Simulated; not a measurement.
**NiPt3: further runs on a relaxed guess**

This session takes a relaxed cell of NiPt3 and sets out to compute bands, density of states and charges, tighten the relaxation and compute its phonons.

Program: an electronic-structure code. Level of theory: DFT PBE, scalar-relativistic, plane waves, PAW. These are calculated values, not measurements.

2 further runs of the same task are left out: 1 that didn't finish, 1 set aside as unsound or not needed. Runs told in other sessions of the task aren't counted.

### Step 1. Starting point

The structure is hexagonal, space group P-6m2 (No. 187). The conventional cell has a = 2.746 Å, b = 2.746 Å, c = 9.033 Å, α = 90.00°, β = 90.00°, γ = 120.00°. Ni (site symmetry -6m2) has 6 Pt at 2.63 Å and 6 Ni at 2.75 Å in its first shell of neighbours. Around Pt (site symmetry -6m2) lie 12 Pt at 2.75 to 2.89 Å. Around Pt (site symmetry 3m) lie 3 Ni at 2.63 Å and 9 Pt at 2.75 to 2.89 Å.

Coordinates:

```
CELL_PARAMETERS angstrom
2.74554 0.00000 0.00000
-1.37277 2.37771 0.00000
0.00000 0.00000 9.03304
ATOMIC_POSITIONS crystal
Ni 0.00000 0.00000 0.50000
Pt 0.00000 0.00000 0.00000
Pt 0.33333 0.66667 0.26808
Pt 0.33333 0.66667 0.73192
```

It is the end of an earlier relaxation with the same method, from a generated guess; it needn't be the stable form of this composition. At a tolerance of 0.05 Å it has space group P-6m2 (No. 187); it has 14.74 Å³/atom, an uncorrected energy of +0.02 eV/atom over the elements.

### Step 2. Bands, states and charges

The input, input.yaml:

```yaml
crystal:
  lattice:
    - [2.7455408116, 0.0, 0.0]
    - [-1.3727704058, 2.37770809, 0.0]
    - [0.0, 0.0, 9.0330362]
  atoms:
    - { symbol: Ni, position: [0.0, 0.0, 0.5], spin: 1.01 }
    - { symbol: Pt, position: [0.0, 0.0, 0.0], spin: 0.19 }
    - { symbol: Pt, position: [0.3333333333, 0.6666666667, 0.268081], spin: 0.29 }
    - { symbol: Pt, position: [0.3333333333, 0.6666666667, 0.731919], spin: 0.29 }
basis:
  ecutwfc: 420
kpoints:
  mp_grid: { grid: [18, 18, 6] }
  band_path:
    path:
      - [[0.0, 0.0, 0.0], [0.5, 0.0, 0.0], [0.33333333, 0.33333333, 0.0], [0.0, 0.0, 0.0], [0.0, 0.0, 0.5], [0.5, 0.0, 0.5], [0.33333333, 0.33333333, 0.5], [0.0, 0.0, 0.5]]
      - [[0.5, 0.0, 0.5], [0.5, 0.0, 0.0]]
      - [[0.33333333, 0.33333333, 0.5], [0.33333333, 0.33333333, 0.0]]
    npoints: 14
hamiltonian:
  xc: pbe
scf:
  occupations: { method: gaussian, width: 0.1 }
  n_extra_bands: 10
output:
  forces: true
  stress: true
  eigenvalues: true
  populations: true
  dos: { projected: true, de: 0.02, nscf_kmesh: { grid: [22, 22, 8] } }
  bader: true
magnetization:
  spin_polarized: true
checkpoint:
  read: start.run
  write: ck
  compress: false
  write_wavefunctions: false
  write_every: 100000
```

Command:

```
$ dft run input.yaml --threads 4 --pin off --max-ram 8192MiB --backend cpu --events-out ev --progress --plain --runs-dir out
```

Standard output:

```text
Warning: checkpoint.read: spin seed differs: saved b57cf3225690…, current 5f6c09a3c5e3…; the loaded state replaces the seed-built initial guess (but the starting_ns of a DFT+U solve that opens without the state's occupation matrices), so the run may converge into the producing seed's basin, or, where the symmetry group that follows from this deck's starting moments and starting_ns does not hold the saved magnetisation, lose that magnetisation at its first build. Where atoms have moved since the state was saved, this difference can also decide whether moments are moved with them. A self-consistent run of this deck without the state starts from its starting moments and, under a DFT+U term, its starting_ns
Warning: RAYON_NUM_THREADS=4 ignored (pool sized by the plan → 4); use --threads N
scf.n_extra_bands = 10 over 36 filled bands (N_el = 72.0): the run solves 46 bands
Engine: dft, aarch64-unknown-linux-gnu
Pseudopotentials: kind: paw
Pseudopotential: Ni, paw, valence charge 18, recommended cutoff 420 eV (normal), Ni.paw
Pseudopotential: Pt, paw, valence charge 18, recommended cutoff 420 eV (normal), Pt.paw
Functional definition: PBE
  parameter kappa = 0.804
  parameter beta = 0.06672455060314922
  exchange = pbe_x(kappa = kappa, mu = beta*pi^2/3)
  correlation = pbe_c(beta = beta)
Crystal: 4 atoms, lattice volume = 58.969 Å³
Basis set: ecut = 420 eV, 1165 PW (Γ), exchange–correlation on 40×40×128 points (8 copies of the dense FFT grid, shifted against one another)
Bands: 46, of which v1, the nominal top of the filled ones, is band 36 counted from 1 (35 counted from 0)
Symmetry: 12 space group operations
Space group: P-6m2 (ITA 187), of the structure as read, at distance tolerance 3.9e-5 Å
Magnetic group: BNS 187.209 (UNI 1439), of the structure as read, at distance tolerance 3.9e-5 Å
k-points: 148 of 1944 (time reversal used)
Non-local potential: Ni, projectors of the file, l = 0: 3, l = 1: 2, l = 2: 3, l = 3: 1
Non-local potential: Pt, projectors of the file, l = 0: 3, l = 1: 2, l = 2: 2, l = 3: 1
PAW form: soft (Blöchl's): semilocal exchange-correlation on the pseudo side does not see the compensation charge
PAW one-centre angular grid: Ni, 590 points (default); XC on 64 Gauss nodes
PAW one-centre angular grid: Pt, 590 points (default); XC on 64 Gauss nodes
Initial density: read from a saved state, or passed on in memory by an earlier SCF of this step, an earlier step, the calling program or the single point that the run made first
Starting moments: Σ|m| = 1.78 μB on 4 of 4 sites; this step starts from the density that it was given
Initial wavefunctions: pseudopotential atomic-orbital guess
Functional: x = pbe(κ = 0.804, μ = 0.2195149727645171), c = pbe(β = 0.06672455060314922)
iter 1 solved again at ethr=4.05e-8 eV; its pass at ethr=3.10e-3 eV (dr2=2.92e-5 eV) is discarded
SCF iter   1: F=—  HF=-43408.714223 eV  |F-HF|=—  |Δ(HF+E_count)|=         —  Δρ=1.33e-6 (↑4.35e-7 ↓1.33e-6)  dr2=1.28e-9  dr2_m=1.63e-10  M=1.573 μB ∫|m|=1.681 μB  β_m=0.30  ethr=4.05e-8  ⟨swp⟩=3.0  Hψ=85093  notcnv=0
eigensolver tolerance schedule: the retry pair's looser diagonalisation over-reported the residual by 22888.53 of it (diagonalisation noise at 0.43 of the residual, at the tolerance the schedule requests for it); recorded, not acted on — ethr = c·dr2/N_el stays at c = 1.0e-1
preconditioner: auto → Kerker (q_TF=auto, 2.821 Å⁻¹)  [metal: Δε(μ)=0.001 eV  Ē_g=10.208 eV  σ=0.100 eV  W_gap=0.01  n_scr=26 (ndim 8)  ℏωp=30.6 eV  f_vac=0.000  D(μ)=8.53/eV (n_scr^D=134)]
spin=Collinear: Kerker preconditioning applied to the charge; magnetization (m = ρ↑ − ρ↓) channel mixes plain (no charge-response kernel on spin).
SCF iter   2: F=-43408.714223 eV  HF=-43408.714223 eV  |F-HF|=2.50e-8  |Δ(HF+E_count)|=   2.52e-9  Δρ=4.90e-6 (↑8.96e-7 ↓4.90e-6)  dr2=2.58e-8  dr2_m=2.46e-9  M=1.573 μB ∫|m|=1.681 μB  ethr=1.77e-12  ⟨swp⟩=7.1  Hψ=52731  notcnv=0
SCF 1 converged in 2 iterations: F = -43408.714223 eV  dr2 = 2.58e-8
NSCF: frozen V_eff on 129 k-points
NSCF: frozen V_eff on 260 k-points
SCF converged after 2 iterations
Magnetization: 1.5733 μB (36.7867 up, 35.2133 down)
Absolute magnetization: 1.6814 μB (∫|ρ↑−ρ↓|, with the PAW one-centre terms)
Spin contamination: 0.0435 ħ² per cell (⟨S²⟩ above its minimum at these occupations)
Per-site moments (μB) at R_I (Å): [(0.9168221283899519, 1.083659396228437), (0.17215642114164365, 1.1325355847915386), (0.25978788695112787, 1.0836593962284373), (0.25978788695112776, 1.083659396228437)]
Free energy (F): -43408.714223 eV
Harris-Foulkes:  -43408.714223 eV  (|F-HF|=2.50e-8)
Internal energy: -43408.671588 eV  (E = F + TS)
E sigma→0 (E₀):  -43408.692906 eV
Entropy (-TS):   -0.042635 eV (-10.659 meV/atom)
Fermi energy:    21.033734 eV
--- Per-component energies (eV) ---
  E_band       = -735.231600
  E_kinetic    = 2192.377898
  E_local      = -8419.100292  (includes V_loc(G=0)·N_el)
  E_nonlocal   = 1238.114219
  E_hartree    = 3332.248764
  E_xc         = -869.026823
  E_vxc        = -1016.355803  (∫ρ·V_xc dr)
  E_paw        = -29993.933614  (= ΣΔE_a)
  E_vpaw       = -1394.775192  (= ΣTr[D̂ρ^β])
  E_aug_tail   = 0.001075  (compensation charges beyond the density's cutoff)
  E_ewald      = -10889.352814
  E_smearing   = -0.042635  (= −TS)
  E_closure    = 0.000000  (closes the sum)
  Σ components = -43408.714223   (vs F -43408.714223, Δ=0.00e0)
--- Forces (eV/Å), atoms counted from 1 ---
  atom   1  Ni     0.00000000    -0.00000000     0.00000000
  atom   2  Pt     0.00000000     0.00000000     0.00000000
  atom   3  Pt    -0.00000000    -0.00000000     0.00046515
  atom   4  Pt    -0.00000000     0.00000000    -0.00046515
  max |Σ_I F_I| component: 7.40e-17 eV/Å
--- Stress (GPa, compression-positive) ---
       -0.007376       0.000000       0.000000
        0.000000      -0.007376       0.000000
        0.000000       0.000000      -0.010531
  P = ⅓ Tr σ = -0.0084 GPa (-0.084 kbar)
--- Band table (eV; the first three rows and the last of 296) ---
  k-point 0 ↑: bands = ["-82.6072", "-77.4917", "-77.4915", "-77.2734", "-43.1614", "-42.8814", "-42.8814", "-31.7060", "-31.6697", "-31.5624", "-31.5624", "-31.5616", "-31.5616", "-31.3699", "-31.3699", "-31.3595", "11.3636", "12.8359", "13.4037", "14.9710", "16.9419", "17.0328", "17.3588", "17.3588", "17.4699", "17.4699", "17.7069", "17.7069", "18.6548", "18.7673", "18.7673", "18.9225", "18.9225", "19.9195", "19.9195", "20.1879", "20.1879", "20.5763", "20.5763", "20.7332", "26.3216", "33.4782", "33.9184", "36.4076", "36.4854", "37.3526"]
  k-point 1 ↑: bands = ["-82.6072", "-77.4917", "-77.4915", "-77.2734", "-43.1614", "-42.8814", "-42.8814", "-31.7065", "-31.6691", "-31.5624", "-31.5624", "-31.5615", "-31.5615", "-31.3699", "-31.3699", "-31.3596", "11.4207", "12.6433", "13.5062", "14.9804", "16.8503", "17.3002", "17.3565", "17.3565", "17.4699", "17.4699", "17.7079", "17.7079", "18.6589", "18.7422", "18.7422", "18.9743", "18.9743", "19.8458", "19.8458", "20.2280", "20.2280", "20.4129", "20.5846", "20.5846", "26.7485", "32.3232", "34.7256", "36.3178", "36.5746", "37.3749"]
  k-point 2 ↑: bands = ["-82.6072", "-77.4917", "-77.4915", "-77.2734", "-43.1614", "-42.8814", "-42.8814", "-31.7074", "-31.6680", "-31.5624", "-31.5624", "-31.5615", "-31.5615", "-31.3699", "-31.3699", "-31.3597", "11.5805", "12.3010", "13.6248", "14.9962", "16.8106", "17.3531", "17.3531", "17.4678", "17.4678", "17.7112", "17.7112", "17.7986", "18.6922", "18.7087", "18.7087", "19.0729", "19.0729", "19.6878", "19.7158", "19.7158", "20.2789", "20.2789", "20.6016", "20.6016", "27.7943", "30.8382", "35.2745", "36.1451", "36.7787", "37.3829"]
  k-point 147 ↓: bands = ["-81.4867", "-77.3100", "-77.3100", "-77.1447", "-42.0008", "-41.8674", "-41.8668", "-31.6789", "-31.6757", "-31.6716", "-31.6704", "-31.5558", "-31.5298", "-31.3946", "-31.3748", "-31.2018", "15.9608", "16.1327", "16.2947", "16.3884", "16.4641", "16.6518", "16.9704", "16.9924", "17.1809", "17.2950", "18.4203", "18.4762", "18.6015", "19.2453", "20.1645", "20.6105", "20.6326", "20.8205", "20.8277", "21.0217", "24.8913", "26.0016", "26.0742", "26.4716", "26.4780", "27.8495", "29.6828", "29.9313", "30.3725", "31.4558"]
--- Löwdin populations: 4 sites ---
  site symbol       q [e]    m [muB]
     0     Ni     17.5979     0.8916
     1     Pt     17.9025     0.1719
     2     Pt     17.9255     0.2768
     3     Pt     17.9255     0.2768
  spilling = 0.009009 (of n_electrons = 72.000000)
--- Bader charges: 4 sites ---
  site symbol  charge [e]  shift [e]    m [muB]
     0     Ni      0.3513     0.0040     0.8996
     1     Pt     -0.0333     0.0000     0.1677
     2     Pt     -0.1590     0.0020     0.2530
     3     Pt     -0.1590     0.0020     0.2530
  estimated error of the sums over rays = 3.7e-4 e
```

Wall time 63 s (4 threads of Arm Neoverse V1, shared host); peak memory 0.86 GiB.

start.run is the saved state of the run that this one goes on from.

Site by site:

| atom | moment in the atom's sphere (μB) | Löwdin electrons | Bader charge (e) | Bader volume (Å³) |
| --- | --- | --- | --- | --- |
| Ni1 | 0.92 | 17.60 | +0.35 | 10.9 |
| Pt2 | 0.17 | 17.90 | -0.03 | 15.9 |
| Pt3 | 0.26 | 17.93 | -0.16 | 16.1 |
| Pt4 | 0.26 | 17.93 | -0.16 | 16.1 |

The Löwdin counts miss 0.65 of the 72 electrons, which the atomic orbitals do not span, so they are no charges.


| point | band 33 dn | band 34 dn | band 35 dn | band 36 dn | band 37 up | band 37 dn | band 38 up | band 38 dn |
| --- | --- | --- | --- | --- | --- | --- | --- | --- |
| Γ | -1.66 | -0.56 | -0.56 | -0.43 | -0.85 | -0.43 | -0.46 | -0.29 |
| M | 0.25 | 0.42 | 0.48 | 0.58 | 1.08 | 1.35 | 1.49 | 1.66 |
| K | -0.20 | -0.16 | -0.06 | -0.02 | 3.60 | 3.79 | 4.51 | 4.62 |
| Γ | -1.66 | -0.56 | -0.56 | -0.43 | -0.85 | -0.43 | -0.46 | -0.29 |
| A | -1.32 | -1.32 | -1.00 | -1.00 | -0.74 | -0.15 | -0.74 | -0.15 |
| L | 0.00 | 0.46 | 0.46 | 0.58 | 0.62 | 0.95 | 1.28 | 1.38 |
| H | -0.40 | -0.21 | -0.21 | -0.01 | 3.66 | 3.86 | 4.84 | 4.97 |
| A | -1.32 | -1.32 | -1.00 | -1.00 | -0.74 | -0.15 | -0.74 | -0.15 |
| L | 0.00 | 0.46 | 0.46 | 0.58 | 0.62 | 0.95 | 1.28 | 1.38 |
| M | 0.25 | 0.42 | 0.48 | 0.58 | 1.08 | 1.35 | 1.49 | 1.66 |
| H | -0.40 | -0.21 | -0.21 | -0.01 | 3.66 | 3.86 | 4.84 | 4.97 |
| K | -0.20 | -0.16 | -0.06 | -0.02 | 3.60 | 3.79 | 4.51 | 4.62 |

Counts of states by energy window (eV from the Fermi level), total and by projection:

```
from  to  total  Ni 3d  Pt 6s  Pt 5d
  -8  -7   0.66   0.00   0.46   0.11
  -7  -6   2.72   0.05   0.79   1.72
  -6  -5   4.55   0.18   0.33   3.74
  -5  -4   5.13   0.38   0.23   4.36
  -4  -3   5.98   0.81   0.25   4.69
  -3  -2   7.28   2.14   0.21   4.67
  -2  -1   6.12   2.56   0.13   3.23
  -1   0   7.14   2.63   0.14   4.24
   0   1   3.14   0.92   0.22   1.80
   1   2   1.22   0.10   0.29   0.47
   2   3   1.07   0.05   0.29   0.27
   3   4   0.99   0.04   0.28   0.16
   4   5   0.91   0.02   0.25   0.10
   5   6   0.77   0.01   0.23   0.06
```

A further 32 or so states lie below the table's range.

(Part 1 of 4 ends here.)
